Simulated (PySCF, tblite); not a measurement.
# C₅H₇BBrF: geometry, infrared bands and NMR shifts

What infrared bands and NMR shifts should C₅H₇BBrF (`C=C(/C=C\C)B(F)Br`) show?

The runs use tblite 0.8.0 and PySCF 2.14.0, with density-fitted response routines of our own; the level of theory stands in each step. All values are computed, except where a source is named. Atoms are numbered from 0 throughout.

## Step 1: Starting geometry

15 atoms, charge 0, multiplicity 1; geometry from: force field or distance geometry start.

Bonds of the start (Å): C0–C1 1.32, C1–C2 1.50, C2–C3 1.33, C3–C4 1.48, C1–B5 1.58, B5–F6 1.45, B5–Br7 2.00, C0–H8 1.08, C0–H9 1.08, C2–H10 1.08, C3–H11 1.09, C4–H12 1.11, C4–H13 1.11, C4–H14 1.12.

## Step 2: Relaxing the molecule with GFN2-xTB

Job settings and geometry (Å):

```
{"job": {"kind": "relax", "xc": "GFN2-xTB", "basis": "xTB"}, "charge": 0, "multiplicity": 1}
C     -1.805000    -0.793500    -0.877300
C     -1.016300    -0.124300    -0.049400
C     -0.046200    -0.896600     0.790100
C      1.272400    -0.715200     0.740900
C      1.964100     0.236800    -0.162200
B     -1.159600     1.430800     0.157100
F     -0.455100     2.082200     1.242900
Br    -2.345800     2.555600    -0.993700
H     -2.554600    -0.286500    -1.473000
H     -1.739400    -1.867300    -0.977100
H     -0.452500    -1.694100     1.401400
H      1.886100    -1.365600     1.370700
H      1.630100     0.075700    -1.207200
H      3.066400     0.077000    -0.118800
H      1.750900     1.292800     0.133800
```

The run is started by

```sh
OMP_NUM_THREADS=1 python probes_run.py task.json out
```

The driver reads the jobs from task.json and runs them one after another.

The program printed:

```text
step      E/eV     max force
  0    -662.06447    3.414
  1    -662.32755    2.034
  2    -662.38916    3.218
  3    -662.47357    0.836
  4    -662.50019    0.508
  5    -662.51596    0.284
  6    -662.51809    0.173
  7    -662.52067    0.103
  8    -662.52130    0.096
  9    -662.52218    0.068
 10    -662.52288    0.071
 11    -662.52354    0.072
 12    -662.52420    0.068
 13    -662.52478    0.071
 14    -662.52521    0.056
 15    -662.52557    0.049
 16    -662.52594    0.050
 17    -662.52623    0.045
 18    -662.52642    0.034
 19    -662.52655    0.037
 20    -662.52668    0.033
 21    -662.52684    0.042
 22    -662.52703    0.034
 23    -662.52723    0.047
 24    -662.52746    0.057
 25    -662.52775    0.061
 26    -662.52813    0.055
 27    -662.52855    0.055
 28    -662.52895    0.056
 29    -662.52931    0.043
 30    -662.52965    0.050
 31    -662.53000    0.052
 32    -662.53036    0.052
 33    -662.53070    0.062
 34    -662.53103    0.059
 35    -662.53136    0.048
 36    -662.53173    0.049
 37    -662.53211    0.056
 38    -662.53253    0.058
 39    -662.53306    0.064
 40    -662.53381    0.082
 41    -662.53494    0.112
 42    -662.53675    0.180
 43    -662.53950    0.243
 44    -662.54379    0.292
 45    -662.55025    0.178
 46    -662.53120    0.919
 47    -662.55695    0.107
 48    -662.56044    0.082
 49    -662.55916    0.488
 50    -662.56584    0.090
 51    -662.56786    0.100
 52    -662.56727    0.368
 53    -662.57072    0.121
 54    -662.57185    0.122
 55    -662.57479    0.232
 56    -662.57644    0.065
 57    -662.57708    0.066
 58    -662.57767    0.064
 59    -662.57815    0.054
 60    -662.57888    0.042
 61    -662.57929    0.042
 62    -662.57952    0.033
 63    -662.57967    0.035
 64    -662.57984    0.031
 65    -662.58005    0.038
 66    -662.58030    0.040
 67    -662.58056    0.045
 68    -662.58082    0.041
 69    -662.58106    0.059
 70    -662.58128    0.035
 71    -662.58149    0.032
 72    -662.58168    0.026
 73    -662.58180    0.023
 74    -662.58193    0.019
 75    -662.58199    0.017
 76    -662.58203    0.020
 77    -662.58207    0.022
 78    -662.58214    0.018
 79    -662.58220    0.014
 80    -662.58224    0.013
 81    -662.58227    0.015
 82    -662.58229    0.014
 83    -662.58233    0.012
 84    -662.58236    0.012
 85    -662.58239    0.014
 86    -662.58242    0.017
 87    -662.58248    0.018
 88    -662.58256    0.016
 89    -662.58265    0.017
 90    -662.58271    0.015
 91    -662.58276    0.021
 92    -662.58285    0.027
 93    -662.58302    0.036
 94    -662.58337    0.046
 95    -662.58388    0.051
 96    -662.58439    0.060
 97    -662.58477    0.051
 98    -662.58498    0.038
 99    -662.58513    0.023
100    -662.58523    0.022
101    -662.58527    0.020
102    -662.58530    0.015
103    -662.58533    0.020
104    -662.58537    0.012
105    -662.58540    0.011
106    -662.58542    0.013
107    -662.58544    0.014
108    -662.58546    0.015
109    -662.58548    0.013
110    -662.58550    0.010
```

Along the way: (not every step is listed)

```tsv
step	energy from step 0 (eV)	largest force (eV/Å)
0	0.0000	3.4140
1	-0.2631	2.0343
2	-0.3247	3.2176
3	-0.4091	0.8358
4	-0.4357	0.5083
5	-0.4515	0.2838
6	-0.4536	0.1731
7	-0.4562	0.1026
8	-0.4568	0.0957
17	-0.4618	0.0446
26	-0.4637	0.0551
35	-0.4669	0.0483
44	-0.4793	0.2918
53	-0.5063	0.1207
62	-0.5150	0.0327
71	-0.5170	0.0321
80	-0.5178	0.0133
89	-0.5182	0.0170
98	-0.5205	0.0378
105	-0.5209	0.0115
106	-0.5209	0.0126
107	-0.5210	0.0141
108	-0.5210	0.0151
109	-0.5210	0.0129
110	-0.5210	0.0102
```

Distances of close pairs at the start and the end, largest changes first:

```tsv
bond	before (Å)	after (Å)	change (Å)
B5–F6	1.449	1.318	-0.131
B5–Br7	1.999	1.884	-0.115
C1–C2	1.497	1.469	-0.028
C4–H14	1.117	1.091	-0.027
C4–H13	1.115	1.089	-0.026
C4–H12	1.109	1.089	-0.020
C0–C1	1.325	1.342	+0.017
C1–B5	1.575	1.559	-0.016
```

The end geometry stands in the next job.

## Step 3: Harmonic vibrations with GFN2-xTB

Job settings and geometry (Å):

```
{"job": {"kind": "ir", "xc": "GFN2-xTB", "basis": "xTB"}, "charge": 0, "multiplicity": 1}
C     -2.051029    -0.882104    -0.696935
C     -1.031170    -0.232264    -0.115495
C     -0.008782    -1.000768     0.607267
C      1.283443    -0.696549     0.688396
C      1.976686     0.452133     0.038556
B     -0.996134     1.326435    -0.100685
F     -0.460961     1.999507     0.898389
Br    -1.816166     2.377991    -1.431935
H     -2.829388    -0.363340    -1.232292
H     -2.134471    -1.956046    -0.653362
H     -0.365216    -1.907408     1.078571
H      1.929943    -1.345913     1.264278
H      1.361676     0.919172    -0.729094
H      2.903058     0.112644    -0.422620
H      2.234098     1.204501     0.785048
```

The program printed:

```text
mode    cm-1     km/mol
  1      29.8      0.43
  2      66.3      0.50
  3     112.6      0.93
  4     150.0      1.18
  5     182.8      1.03
  6     228.3      3.55
  7     267.5     15.04
  8     303.4     12.58
  9     378.1      9.01
 10     407.9      3.33
 11     511.9     47.65
 12     582.7     17.75
 13     623.7     29.73
 14     676.6      4.56
 15     792.6     22.13
 16     882.8     76.84
 17     913.4     19.27
 18     921.4      9.57
 19     950.6     57.59
 20     995.5     18.24
 21    1033.9      1.95
 22    1079.0     12.90
 23    1191.5    108.80
 24    1245.4    100.96
 25    1299.6    137.53
 26    1345.9     12.20
 27    1398.1      1.66
 28    1415.1     31.71
 29    1470.5     10.00
 30    1486.7      3.77
 31    1611.9     13.61
 32    1695.9     21.95
 33    2994.3     12.59
 34    3012.5     45.92
 35    3019.5     15.33
 36    3048.3     11.44
 37    3064.5     79.03
 38    3092.8      8.45
 39    3120.0     39.02
```

Which atoms move in the most intense modes:

```tsv
cm⁻¹	km/mol	atoms
512	47.6	B5 33 %, C1 18 %
883	76.8	B5 50 %, C2 25 %
951	57.6	H9 21 %, H8 19 %, B5 15 %, C0 10 %
1192	108.8	B5 26 %, C1 22 %, F6 13 %, H11 11 %
1245	101.0	H11 31 %, H10 24 %, B5 24 %
1300	137.5	H10 29 %, C1 28 %, B5 25 %
3012	45.9	H12 73 %, H13 16 %
3064	79.0	H11 64 %, H10 26 %
```

## Step 4: Nuclear shieldings: PBE0/pcSseg-1

Same as in step 3 but for these lines:

```diff
@@ -1,2 +1,2 @@
-{"job": {"kind": "ir", "xc": "GFN2-xTB", "basis": "xTB"}, "charge": 0, "multiplicity": 1}
+{"job": {"kind": "nmr", "xc": "PBE0", "basis": "pcSseg-1"}, "charge": 0, "multiplicity": 1}
 C     -2.051029    -0.882104    -0.696935
```

With the program's defaults for keys left out, this is: GIAO PBE0/pcSseg-1 NMR shielding, non-relativistic, gas phase.

The program printed:

```text
coarse grid: 61016 points
cycle   1  E = -2892.6136317602  dE = -2.034e-01  |g| = 8.602e-01  |ddm| = 3.660e+00
cycle   2  E = -2892.5826383860  dE =  3.099e-02  |g| = 8.099e-01  |ddm| = 8.812e-01
cycle   3  E = -2892.6738448928  dE = -9.121e-02  |g| = 2.298e-01  |ddm| = 6.201e-01
cycle   4  E = -2892.6811930180  dE = -7.348e-03  |g| = 4.915e-02  |ddm| = 1.554e-01
cycle   5  E = -2892.6816264745  dE = -4.335e-04  |g| = 1.174e-02  |ddm| = 4.765e-02
cycle   6  E = -2892.6816572733  dE = -3.080e-05  |g| = 5.019e-03  |ddm| = 1.438e-02
cycle   7  E = -2892.6816637606  dE = -6.487e-06  |g| = 9.963e-04  |ddm| = 5.026e-03
final grid: 129536 points
cycle   8  E = -2892.6815855300  dE =  3.544e-07  |g| = 1.540e-03  |ddm| = 2.745e-03
cycle   9  E = -2892.6815841527  dE =  1.377e-06  |g| = 2.729e-03  |ddm| = 3.641e-03
cycle  10  E = -2892.6815861484  dE = -1.996e-06  |g| = 1.891e-04  |ddm| = 2.391e-03
cycle  11  E = -2892.6815861576  dE = -9.210e-09  |g| = 2.250e-05  |ddm| = 1.785e-04
cycle  12  E = -2892.6815861577  dE = -7.731e-11  |g| = 7.614e-06  |ddm| = 2.084e-05
converged SCF energy = -2892.6815861577

GIAO shielding tensors (ppm)
atom      isotropic    diamagn.    paramagn.     s11        s22        s33       span
  0 C       35.554     252.280    -216.725    -81.163     32.647    155.179    236.343
  1 C       36.226     260.092    -223.866    -67.342     12.634    163.386    230.728
  2 C       50.681     253.461    -202.780    -54.637     69.426    137.253    191.889
  3 C       48.425     256.119    -207.694    -61.059     46.446    159.889    220.947
  4 C      166.174     250.317     -84.143    153.615    167.787    177.119     23.504
  5 B       55.134     191.245    -136.111     20.695     66.073     78.635     57.940
  6 F      187.339     468.505    -281.166     25.742    132.289    403.985    378.243
  7 Br    2361.495    3124.988    -763.493   1834.437   2517.767   2732.282    897.845
  8 H       24.939      30.313      -5.374     20.589     23.639     30.588     10.000
  9 H       25.280      30.953      -5.673     22.212     24.803     28.824      6.613
 10 H       25.228      32.351      -7.123     22.966     24.719     28.000      5.033
 11 H       25.719      30.909      -5.190     23.225     26.048     27.884      4.660
 12 H       30.143      32.110      -1.967     25.414     30.275     34.739      9.325
 13 H       29.897      28.642       1.255     25.656     27.554     36.481     10.825
 14 H       29.678      29.192       0.485     25.938     28.058     35.037      9.099
```

Wall time 66 s (1 thread of Arm Neoverse N1, shared host); peak memory 0.99 GiB.

The references, computed at this level on geometries of the same kind, shield at (ppm): 1H TMS 31.72, 13C TMS 186.9, 19F CFCl3 170.9, 11B BF3·OEt2 100.1, 79Br HBr 2622. Their shielding less the atom's gives the shift. The references are single molecules in the gas phase, so shifts against H2O, NH3, PH3, H3PO4 or CFCl3 are not on the usual liquid scales and can be off by tens of ppm. Atoms listed in one row are averaged.

```tsv
atoms	environment	σ (ppm)	δ (ppm)	δ scaled to CDCl3
C0	terminal =CH2 carbon	35.6	151.4	145.8
C1	fully substituted alkene carbon	36.2	150.7	145.2
C3	alkene CH	48.4	138.5	133.3
C2	alkene CH	50.7	136.2	131.1
C4	allylic methyl carbon	166.2	20.8	18.3
H8	hydrogen on a terminal =CH2 carbon	24.94	6.78	6.50
H10	hydrogen on an alkene CH	25.23	6.49	6.22
H9	hydrogen on a terminal =CH2 carbon	25.28	6.44	6.17
H11	hydrogen on an alkene CH	25.72	6.00	5.76
H12, H13, H14	hydrogen on an allylic methyl carbon	29.91	1.81	1.81
B5	boron bonded to C, Br, F	55.1	44.9	–
F6	fluorine bonded to B	187.3	-16.4	–
Br7	bromine bonded to B	2361	261	–
```

The scaled column applies a straight-line fit of computed shieldings to shifts measured in CDCl3, with any fitted terms for Cl, Br or S neighbours, and one for carbons that bear F (root-mean-square error 0.16 ppm for H, 1.9 ppm for C).

The run also stored atomic charges by several schemes (e):

```tsv
atoms	Mulliken	IAO	Hirshfeld	ESP fit
C0	-0.06	-0.25	-0.07	-0.51
C1	-0.47	-0.15	-0.08	0.34
C2	-0.07	-0.16	-0.06	-0.48
C3	-0.21	-0.13	-0.03	0.01
C4	-0.24	-0.42	-0.12	-0.29
B5	0.71	0.36	0.21	0.19
F6	-0.26	-0.29	-0.12	-0.16
Br7	-0.24	-0.03	-0.05	-0.11
```

Mayer bond orders: C0–C1 1.90, C1–C2 1.05, C2–C3 1.91, C3–C4 1.07, C1–B5 0.94, B5–F6 1.14, B5–Br7 1.06.

## Step 5: What came out

| quantity | value |
| --- | --- |
| strongest single infrared mode (GFN2-xTB) | 1300 cm⁻¹, 138 km/mol |
| zero-point energy (GFN2-xTB) | 68.1 kcal/mol |
| 13C shifts against TMS (PBE0/pcSseg-1) | 151.4, 150.7, 138.5, 136.2, 20.8 ppm |
| 1H shifts against TMS (PBE0/pcSseg-1, means over atoms taken as alike) | 6.78, 6.49, 6.44, 6.00, 1.81 ppm |
| 11B shifts against BF3·OEt2 (PBE0/pcSseg-1) | 44.9 ppm |
| 19F shifts against CFCl3 (PBE0/pcSseg-1) | -16.4 ppm |
| 79Br shifts against HBr (PBE0/pcSseg-1) | 261 ppm |

In words: Over 110 steps the energy fell by 0.521 eV; of the close pairs, B5–F6 changed most, 1.449 to 1.318 Å. No mode is imaginary among the 39: a minimum at this level. The strongest single mode, at 1300 cm⁻¹, has its largest shares on H10, C1 and B5 (the list is cut at 3 atoms). GFN2-xTB is a fitted tight-binding method: band positions and strengths are rough. Its intensities can rank the bands wrongly. The most deshielded carbon is C0 (terminal =CH2 carbon), at 151.4 ppm: as expected for a trigonal carbon in a double bond. At PBE0/pcSseg-1: Shielding is most anisotropic at Br7 (span 898 ppm, paramagnetic term -763 ppm). Spin-orbit coupling is left out, which matters for shieldings and couplings at and beside the heavy atoms.
